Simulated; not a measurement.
# SrNbO3: what a guessed cell relaxes into, part 3 of 3

The task: take a trial cell of SrNbO3 to zero force and stress.

DFT PBE, scalar-relativistic, plane waves, PAW. Earlier steps stand in the parts before.

**4. Final relaxation**

The end of the coarse run is made exact in the group found at a tolerance of 0.06 Å and reduced to its primitive cell. The moments had died out, so spin is switched off.

Input file input.yaml:

```yaml
crystal:
  lattice:
    - [3.5835762574, 0.0, 0.0]
    - [-1.7917881287, 3.1034680753, 0.0]
    - [0.0, 0.0, 6.7264125486]
  atoms:
    - { symbol: Sr, position: [0.3333333333, 0.6666666667, 0.5] }
    - { symbol: Nb, position: [0.6666666667, 0.3333333333, 0.0] }
    - { symbol: O, position: [0.6666666667, 0.3333333333, 0.7117161934] }
    - { symbol: O, position: [0.0, 0.0, 0.0] }
    - { symbol: O, position: [0.6666666667, 0.3333333333, 0.2882838066] }
basis:
  ecutwfc: 420
kpoints:
  mp_grid: { grid: [12, 12, 6] }
hamiltonian:
  xc: pbe
scf:
  occupations: { method: gaussian, width: 0.1 }
output:
  forces: true
  stress: true
  eigenvalues: true
relax:
  adjacent_minimum: "off"
  f_tol: 0.01
  max_steps: 80
  cell: { stress_tol: 0.05 }
```

Command:

```sh
$ dft run input.yaml --threads 1 --pin off --max-ram 2560MiB --backend cpu --events-out ev --progress --plain --runs-dir out
```

Standard output, shortened:

```text
Warning: RAYON_NUM_THREADS=1 ignored (pool sized by the plan → 1); use --threads N
[...]
Pseudopotentials: kind: paw
Pseudopotential: Sr, paw, valence charge 10, recommended cutoff 420 eV (normal), Sr.paw
Pseudopotential: Nb, paw, valence charge 13, recommended cutoff 420 eV (normal), Nb.paw
Pseudopotential: O, paw, valence charge 6, recommended cutoff 420 eV (normal), O.paw
Functional definition: PBE
[...]
Crystal: 5 atoms, lattice volume = 74.808 Å³
[...]
  cell:  # Å, volume = 74.9030 Å³
    - [3.5860150376101116, 0.0, 0.0]
    - [-1.7930075188050558, 3.105580120923366, 0.0]
    - [0.0, 0.0, 6.725806068310185]
  atoms:
    - { symbol: Sr, position: [0.3333333333333333, 0.6666666666666665, 0.5] }
    - { symbol: Nb, position: [0.6666666666666666, 0.3333333333333332, 0.0] }
    - { symbol: O, position: [0.6666666666666666, 0.3333333333333332, 0.7115012767983631] }
    - { symbol: O, position: [1.1102230245282207e-17, -8.881784197033564e-17, 0.0] }
    - { symbol: O, position: [0.6666666666666666, 0.3333333333333332, 0.2884987232016371] }
```

It took 51 s on 1 thread of Arm Neoverse V1, shared host; peak memory 0.45 GiB.

Relaxation path:

```csv
step,E - E(step 1) (eV/cell),largest force component (eV/Å),pressure (GPa),volume (Å³)
1,0.0000,0.0342,0.21,74.81
2,0.0002,0.0085,-0.01,74.90
3,-0.0001,0.0085,-0.01,74.90
```

Step 1 is the start. Step 3 repeats the geometry before it on a plane-wave basis chosen anew for that cell, so its energy need not be comparable with the rows above.

|  | before | after | change |
| --- | --- | --- | --- |
| a (Å) | 3.584 | 3.586 | +0.1 % |
| b (Å) | 3.584 | 3.586 | +0.1 % |
| c (Å) | 6.726 | 6.726 | 0.0 % |
| volume (Å³/atom) | 14.96 | 14.98 | +0.1 % |
| shortest distance (Å) | 1.939 | 1.940 | +0.1 % |
| space group (0.01 Å) | P-6m2 | P-6m2 | same |

The run keeps the 12 symmetry operations of the start, so it could not have lowered the symmetry.

**5. Changing settings: hubbard.sites [{species: Nb, l: d, u_eff: 6.0}], hubbard.double_counting amf**

Input file input.yaml:

```yaml
crystal:
  lattice:
    - [3.5860150376, 0.0, 0.0]
    - [-1.7930075188, 3.1055801209, 0.0]
    - [0.0, 0.0, 6.7258060683]
  atoms:
    - { symbol: Sr, position: [0.3333333333, 0.6666666667, 0.5] }
    - { symbol: Nb, position: [0.6666666667, 0.3333333333, 0.0] }
    - { symbol: O, position: [0.6666666667, 0.3333333333, 0.7115012768] }
    - { symbol: O, position: [0.0, 0.0, 0.0] }
    - { symbol: O, position: [0.6666666667, 0.3333333333, 0.2884987232] }
basis:
  ecutwfc: 420
kpoints:
  mp_grid: { grid: [12, 12, 6] }
hamiltonian:
  xc: pbe
  hubbard: { sites: [{ species: Nb, l: d, u_eff: 6.0 }], double_counting: amf }
scf:
  occupations: { method: gaussian, width: 0.1 }
output:
  forces: true
  eigenvalues: true
  stress: true
```

Command:

```sh
$ dft run input.yaml --threads 1 --pin off --max-ram 2560MiB --backend cpu --events-out ev --progress --plain --runs-dir out
```

Standard output, shortened:

```text
Warning: RAYON_NUM_THREADS=1 ignored (pool sized by the plan → 1); use --threads N
Sr: projections on atomic orbitals take those of the free atom [Ar 3d10] 4s2 4p6 5s2, of charge +0.00 (hamiltonian.pseudopotentials.projection_atoms); the dataset's partial waves leave at most 2.8e-6 of an orbital's norm unspanned inside its sphere
[...]
  atom   3  O      0.00000000    -0.00000000    -0.07569975
  atom   4  O      0.00000000     0.00000000     0.00000000
  atom   5  O      0.00000000    -0.00000000     0.07569975
[...]
--- Stress (GPa, compression-positive) ---
       -0.543630      -0.000000       0.000000
        0.000000      -0.543630       0.000000
        0.000000       0.000000       1.073619
  P = ⅓ Tr σ = -0.0045 GPa (-0.045 kbar)
--- Band table (eV; the first three rows and the last of 76) ---
[... band rows left out ...]
[...]
Occupation matrices written to <dir>
```

Run time: 25 s. Hardware: 1 thread of Arm Neoverse V1, shared host; peak memory 0.49 GiB.

| run | ending | energy change | pressure (GPa) | gap (eV) | force (eV/Å) | cycles | time |
| --- | --- | --- | --- | --- | --- | --- | --- |
| step 4 | converged | 0 | 0.0 | 0.00 | 0.01 | - | 51 s |
| variant | converged | -29.4 meV/atom (U changed: no physical gain or loss) | 0.0 | 0.00 | 0.08 | 12 | 25 s |

Changing the Hubbard U moves the energy by -29.4 meV/atom, and the largest force goes from 0.01 to 0.08 eV/Å. The U term adds an energy of its own, so the shift says nothing about which run is better.

**6. Results**

What follows sums up all 3 parts. Changes of volume or cell count from the first structure of part 1.

```
                                                              quantity                                                                       value
                                symmetry at the end (tolerance 0.05 Å)                                                 space group P-6m2 (No. 187)
                                                     conventional cell  a = 3.586 Å, b = 3.586 Å, c = 6.726 Å, α = 90.00°, β = 90.00°, γ = 120.00°
                                                                volume                                                               14.98 Å³/atom
energy over the elements (uncorrected; H, N, O, F and Cl as molecules)                                                               -2.58 eV/atom
                                                       gap on the mesh                                                                none (metal)
```

**Reading.** The symmetry goes from space group P3m1 (No. 156) to space group P-6m2 (No. 187), and the volume per atom shrinks by 8.5 % from the first guess. It lies below the elements, which doesn't yet make it stable: competing phases were not computed in this session. No finished test with a distortion of lower symmetry is shown, so the end may be a saddle point. Some metallic runs here have no spin polarisation while others do, so their energies compare only roughly. Other magnetic orders were not searched.
